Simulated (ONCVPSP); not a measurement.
# Es, ONCV: a sweep of the qcut of the d channel, part 2 of 3

Aim: generate and test one potential in full, then change the qcut of the d channel and see what happens to hardness, ghosts and transferability.

ONCVPSP 4.0.1; first potential Wu-Cohen, scalar-relativistic. The steps go on from the part before.

## (6) Variant: qcut of the d channel (1/bohr) = 3

The input, Es.dat:

```
# ATOM AND REFERENCE CONFIGURATION
# atsym  z   nc   nv     iexc    psfile
  Es 99.00   13    4  -118130      upf
#
#   n    l    f
    1    0    2.00
    2    0    2.00
    2    1    6.00
    3    0    2.00
    3    1    6.00
    3    2   10.00
    4    0    2.00
    4    1    6.00
    4    2   10.00
    4    3   14.00
    5    0    2.00
    5    1    6.00
    5    2   10.00
    5    3   11.00
    6    0    2.00
    6    1    6.00
    7    0    2.00
#
# PSEUDOPOTENTIAL AND OPTIMIZATION
# lmax
    3
#
#   l,   rc,      ep,       ncon, nbas, qcut
    0    1.90    0.00    3    6    5.50
    1    2.20    0.00    3    6    7.70
    2    2.20    0.35    4    7    3.00
    3    1.15    0.00    4    8   14.10
#
# LOCAL POTENTIAL
# lloc, lpopt,  rc(5),   dvloc0
    4    5    0.95    2.00
#
# VANDERBILT-KLEINMAN-BYLANDER PROJECTORs
# l, nproj, debl
    0    2    1.70
    1    2    2.60
    2    2    3.60
    3    2    1.10
#
# MODEL CORE CHARGE
# icmod, fcfact, rcfact
    3    1.75    1.15
#
# LOG DERIVATIVE ANALYSIS
# epsh1, epsh2, depsh
   -4.00    5.00    0.02
#
# OUTPUT GRID
# rlmax, drl
    6.00    0.01
#
# TEST CONFIGURATIONS
# ncnf
    4
# nvcnf
#   n    l    f
    4
    5    3   11.00
    6    0    2.00
    6    1    6.00
    7    0    1.00
#
    4
    5    3   11.00
    6    0    2.00
    6    1    6.00
    7    0    0.00
#
    4
    5    3   10.00
    6    0    2.00
    6    1    6.00
    7    0    0.00
#
    4
    5    3   11.00
    6    0    2.00
    6    1    5.00
    7    0    2.00
#
```

On the command line:

```sh
$ oncvpsp.x < Es.dat > Es.out
```

What the program wrote to Es.out (without the consistency checks and plot data):

```text
ONCVPSP  (Optimized Norm-Conservinng Vanderbilt PSeudopotential)
scalar-relativistic version 4.0.1

[... all-electron levels as in step 2 ...]

Begin loop to  construct optimized pseudo wave functions
and semi-local pseudopoentials for all angular momenta

Calculating optimized projector #   1

 for l=   0

    Fraction of norm inside rc  0.926831
    Optimizing pswf for qcut=   5.50 a_B^-1,  ecut=  15.14 Ha
    Residual kinetic energy error=  5.03D-05 Ha

    Energy error per electron        Cutoff
         Ha          eV             Ha
         0.01000     0.27211        9.07
         0.00100     0.02721       11.98
         0.00010     0.00272       14.41
         0.00001     0.00027       31.95

Calculating optimized projector #   2

 for l=   0

    Fraction of norm inside rc  0.044283
    Optimizing pswf for qcut=   5.50 a_B^-1,  ecut=  15.14 Ha
    Residual kinetic energy error=  2.72D-05 Ha

    Energy error per electron        Cutoff
         Ha          eV             Ha
         0.01000     0.27211        6.45
         0.00100     0.02721       10.90
         0.00010     0.00272       13.70
         0.00001     0.00027       20.64

   Wellstate for l =  1  n =  8
     eigenvalue =   1.6973
     asymptotic potential =   2.1973
     half-point radius =  3.9935

Calculating optimized projector #   1

 for l=   1

    Fraction of norm inside rc  0.852001
    Optimizing pswf for qcut=   7.69 a_B^-1,  ecut=  29.58 Ha
    Residual kinetic energy error=  6.14D-08 Ha

    Energy error per electron        Cutoff
         Ha          eV             Ha
         0.01000     0.27211       10.14
         0.00100     0.02721       14.96
         0.00010     0.00272       18.25
         0.00001     0.00027       20.86

Calculating optimized projector #   2

 for l=   1

    Fraction of norm inside rc  0.142476
    Optimizing pswf for qcut=   7.69 a_B^-1,  ecut=  29.58 Ha
    Residual kinetic energy error=  1.23D-08 Ha

    Energy error per electron        Cutoff
         Ha          eV             Ha
         0.01000     0.27211       11.29
         0.00100     0.02721       16.62
         0.00010     0.00272       20.33
         0.00001     0.00027       23.28

WARNING wellstate: moderately localized bound state found for n= 6 l=  2
WARNING scattering state with energy  0.05000000
WARNING will be used for the first projector

   Wellstate for l =  2  n =  6
     eigenvalue =   0.0500
     asymptotic potential =   0.5500
     half-point radius =  4.3555

   Wellstate for l =  2  n =  9
     eigenvalue =   3.6500
     asymptotic potential =   4.1500
     half-point radius =  4.3234

Calculating optimized projector #   1

 for l=   2

    Fraction of norm inside rc  0.388933
    Optimizing pswf for qcut=   3.00 a_B^-1,  ecut=   4.50 Ha
    Residual kinetic energy error=  1.03D-02 Ha

    Energy error per electron        Cutoff
         Ha          eV             Ha
         0.01000     0.27211        4.51
         0.00100     0.02721        7.01
         0.00010     0.00272       20.24
         0.00001     0.00027       30.46

Calculating optimized projector #   2

 for l=   2

    Fraction of norm inside rc  0.112684
    Optimizing pswf for qcut=   3.00 a_B^-1,  ecut=   4.50 Ha
    Residual kinetic energy error=  5.82D-01 Ha

    Energy error per electron        Cutoff
         Ha          eV             Ha
         0.01000     0.27211        7.24
         0.00100     0.02721       12.90
         0.00010     0.00272       38.17
         0.00001     0.00027       47.40

   Wellstate for l =  3  n =  6
     eigenvalue =   0.9334
     asymptotic potential =   1.4334
     half-point radius =  3.9836

Calculating optimized projector #   1

 for l=   3

    Fraction of norm inside rc  0.595739
    Optimizing pswf for qcut=  14.10 a_B^-1,  ecut=  99.34 Ha
    Residual kinetic energy error=  4.19D-06 Ha

    Energy error per electron        Cutoff
         Ha          eV             Ha
         0.01000     0.27211       64.46
         0.00100     0.02721       77.43
         0.00010     0.00272       87.30
         0.00001     0.00027       95.46

Calculating optimized projector #   2

 for l=   3

    Fraction of norm inside rc  0.061553
    Optimizing pswf for qcut=  14.10 a_B^-1,  ecut=  99.34 Ha
    Residual kinetic energy error=  8.33D-07 Ha

    Energy error per electron        Cutoff
         Ha          eV             Ha
         0.01000     0.27211       52.51
         0.00100     0.02721       68.46
         0.00010     0.00272       81.01
         0.00001     0.00027       90.73

Construct Vanderbilt / Kleinmman-Bylander projectors

B matrix Hermiticity error, ll=   0
   1   2    2.2575E-04

  Orthonormal projector coefficients  1.9709E+01  1.6338E+00

B matrix Hermiticity error, ll=   1
   1   2   -3.3267E-04

  Orthonormal projector coefficients  1.4522E+01  1.2010E+00

B matrix Hermiticity error, ll=   2
   1   2    2.3554E-04

  Orthonormal projector coefficients  9.8093E+00  8.4820E-01

B matrix Hermiticity error, ll=   3
   1   2    2.0898E-04

  Orthonormal projector coefficients -7.2974E+00 -1.7208E+00

Model core correction analysis
  based on d2Exc/dn_idn_j

d2excae - all-electron derivatives

   -1.492054D-02   -1.419711D-02   -1.050706D-02   -1.886522D-03
   -1.419701D-02   -2.066040D-02   -1.618929D-02   -1.116443D-03
   -1.050692D-02   -1.618924D-02   -1.864693D-02   -3.319199D-03
   -1.885952D-03   -1.116393D-03   -3.318549D-03   -2.861308D-02

d2excps - pseudofunction derivatives with no core correction

   -2.627227D-02   -2.208967D-02   -1.391037D-02   -2.428090D-03
   -2.208958D-02   -2.326009D-02   -1.719330D-02   -1.364538D-03
   -1.391029D-02   -1.719319D-02   -1.942200D-02   -3.394598D-03
   -2.427541D-03   -1.364150D-03   -3.393946D-03   -2.863226D-02

rms 2nd derivative error    4.233120E-03

rmatch, rhocmatch    0.9376   17.1448

Teter function model core charge with specified parameters

d2excps - pseudofunction derivatives with core correction

   -2.319481D-02   -2.006425D-02   -1.340666D-02   -2.268006D-03
   -2.006423D-02   -2.126609D-02   -1.683384D-02   -1.206276D-03
   -1.340655D-02   -1.683378D-02   -1.930497D-02   -3.368062D-03
   -2.267447D-03   -1.206228D-03   -3.367411D-03   -2.861967D-02

rms 2nd derivative error    3.123195E-03

Pseudoatom total energy -143.882968

Diagnostic tests using Vanderbilt-Kleinman-Bylander pseudopotentials
  1 or more projectors used as specified by nproj input data

   l    rcore       rmatch      e in        delta e   norm test  slope test

   0   1.9107304   1.9687443  -2.1390725   0.0000257   1.0002195   1.0002245
   0   1.9107304   1.9687443  -0.1483054   0.0000027   1.0000399   1.0000328

   1   2.2057229   2.2726934  -0.9026833  -0.0000015   1.0001216   1.0001270
   1   2.2057229   2.2726934   1.6973167   0.0000423   1.0002199   1.0002199

   2   2.2057229   2.2726934   0.0500000   0.0000021   1.0000515   1.0000515
   2   2.2057229   2.2726934   3.6500000   0.0000945   0.9996949   0.9996949

   3   1.1560298   1.1911294  -0.1665764  -0.0002723   1.0002523   0.9998084
   3   1.1560298   1.1911294   0.9334236  -0.0007159   1.0007774   1.0007774

 Testing for bound ghosts
   n   l    E NL Schr. Eq   E Basis Diag.   E Cutoff

       0                      -12.395404     35.21  WARNING - GHOST(-)
   1   0       -2.139047       -2.139002     35.21
   2   0       -0.148303       -0.094762     35.21

       1                       -4.157612     31.98  WARNING - GHOST(-)
   2   1       -0.902685       -0.902638     31.98

   3   2       -0.023402       -0.000745     52.81

   4   3       -0.166849       -0.156737    290.61

 Testing for highly-localized positive-energy ghosts
       l    <radius>/rc     E Basis Diag.   E Cutoff

       2        0.306067        3.252304     52.81  WARNING - GHOST(+)

Test configuration 0

   n   l     f        eae           eps        diff
   1   0  2.0000-5121.58271834
   2   0  2.0000 -985.50345974
   2   1  6.0000 -793.84943625
   3   0  2.0000 -254.47822786
   3   1  6.0000 -202.24114144
   3   2 10.0000 -162.36974365
   4   0  2.0000  -67.49223739
   4   1  6.0000  -50.50704533
   4   2 10.0000  -35.32349704
   4   3 14.0000  -19.86840048
   5   0  2.0000  -15.42517780
   5   1  6.0000  -10.00018105
   5   2 10.0000   -4.83076261
   5   3 11.0000   -0.16657640   -0.16684866   -2.72D-04
   6   0  2.0000   -2.13907252   -2.13904681    2.57D-05
   6   1  6.0000   -0.90268326   -0.90268479   -1.52D-06
   7   0  2.0000   -0.14830541   -0.14830272    2.69D-06

    Total energies and differences
      AE_ref= -3.38290463D+04  AE_tst= -3.38290463D+04  dif=  0.00D+00
      PS_ref= -1.43882968D+02  PS_tst= -1.43882968D+02  dif=  2.56D-13
      PSP excitation error= -2.56D-13

Test configuration 1

   n   l     f        eae           eps        diff
   1   0  2.0000-5121.83085828
   2   0  2.0000 -985.75065561
   2   1  6.0000 -794.09664453
   3   0  2.0000 -254.72459393
   3   1  6.0000 -202.48750099
   3   2 10.0000 -162.61612526
   4   0  2.0000  -67.73872632
   4   1  6.0000  -50.75355534
   4   2 10.0000  -35.56999946
   4   3 14.0000  -20.11481450
   5   0  2.0000  -15.67178286
   5   1  6.0000  -10.24699808
   5   2 10.0000   -5.07796804
   5   3 11.0000   -0.41449341   -0.41493013   -4.37D-04
   6   0  2.0000   -2.38882102   -2.38862483    1.96D-04
   6   1  6.0000   -1.15209403   -1.15201797    7.61D-05
   7   0  1.0000   -0.34516434   -0.34514892    1.54D-05

    Total energies and differences
      AE_ref= -3.38290463D+04  AE_tst= -3.38288015D+04  dif=  2.45D-01
      PS_ref= -1.43882968D+02  PS_tst= -1.43637995D+02  dif=  2.45D-01
      PSP excitation error= -1.88D-04

Test configuration 2

   n   l     f        eae           eps        diff
   1   0  2.0000-5122.11745441
   2   0  2.0000 -986.03574684
   2   1  6.0000 -794.38174693
   3   0  2.0000 -255.00840066
   3   1  6.0000 -202.77129597
   3   2 10.0000 -162.89995449
   4   0  2.0000  -68.02271831
   4   1  6.0000  -51.03757564
   4   2 10.0000  -35.85400570
   4   3 14.0000  -20.39868494
   5   0  2.0000  -15.95590926
   5   1  6.0000  -10.53142043
   5   2 10.0000   -5.36292014
   5   3 11.0000   -0.69979799   -0.70054387   -7.46D-04
   6   0  2.0000   -2.67686771   -2.67646112    4.07D-04
   6   1  6.0000   -1.43769159   -1.43744761    2.44D-04

    Total energies and differences
      AE_ref= -3.38290463D+04  AE_tst= -3.38283480D+04  dif=  6.98D-01
      PS_ref= -1.43882968D+02  PS_tst= -1.43184173D+02  dif=  6.99D-01
      PSP excitation error= -4.89D-04

Test configuration 3

   n   l     f        eae           eps        diff
   1   0  2.0000-5122.69947924
   2   0  2.0000 -986.62670092
   2   1  6.0000 -794.97231444
   3   0  2.0000 -255.60858301
   3   1  6.0000 -203.37149850
   3   2 10.0000 -163.49990398
   4   0  2.0000  -68.62135257
   4   1  6.0000  -51.63581838
   4   2 10.0000  -36.45224206
   4   3 14.0000  -20.99794165
   5   0  2.0000  -16.55139806
   5   1  6.0000  -11.12321988
   5   2 10.0000   -5.94728347
   5   3 10.0000   -1.24555205   -1.24719931   -1.65D-03
   6   0  2.0000   -3.20598065   -3.21072967   -4.75D-03
   6   1  6.0000   -1.92315907   -1.92286366    2.95D-04

    Total energies and differences
      AE_ref= -3.38290463D+04  AE_tst= -3.38273789D+04  dif=  1.67D+00
      PS_ref= -1.43882968D+02  PS_tst= -1.42215658D+02  dif=  1.67D+00
      PSP excitation error=  9.33D-05

Test configuration 4

   n   l     f        eae           eps        diff
   1   0  2.0000-5122.00009758
   2   0  2.0000 -985.91228570
   2   1  6.0000 -794.25869140
   3   0  2.0000 -254.87928398
   3   1  6.0000 -202.64218578
   3   2 10.0000 -162.77091212
   4   0  2.0000  -67.89386281
   4   1  6.0000  -50.90887133
   4   2 10.0000  -35.72525845
   4   3 14.0000  -20.26940810
   5   0  2.0000  -15.82736614
   5   1  6.0000  -10.40399653
   5   2 10.0000   -5.23693609
   5   3 11.0000   -0.56666496   -0.56669053   -2.56D-05
   6   0  2.0000   -2.54284432   -2.54177537    1.07D-03
   6   1  5.0000   -1.28595127   -1.28723458   -1.28D-03
   7   0  2.0000   -0.40273882   -0.40261810    1.21D-04

    Total energies and differences
      AE_ref= -3.38290463D+04  AE_tst= -3.38279588D+04  dif=  1.09D+00
      PS_ref= -1.43882968D+02  PS_tst= -1.42792640D+02  dif=  1.09D+00
      PSP excitation error= -2.77D-03
```

Run time: 6.7 s. Hardware: 1 thread, shared host.

The projector energies used in the d channel were 0.050, 3.650 Ha; the program set a typed value aside.

Energies count from the reference configuration 5f11 6s2 6p6 7s2; the error is all-electron less pseudo.

```csv
valence configuration,charge,ΔE all-electron (eV),error AE − PS (meV)
5f11 6s2 6p6 7s1,+1,6.661,-5.1
5f11 6s2 6p6 7s0,+2,19.002,-13
5f10 6s2 6p6 7s0,+3,45.372,+2.5
5f11 6s2 6p5 7s2,+1,29.594,-75
```

With this change the loose cutoff stays at 77 Ha, the largest test error stays at -75 meV and a bound ghost remains (s, p).

(Continued in part 3 of 3.)
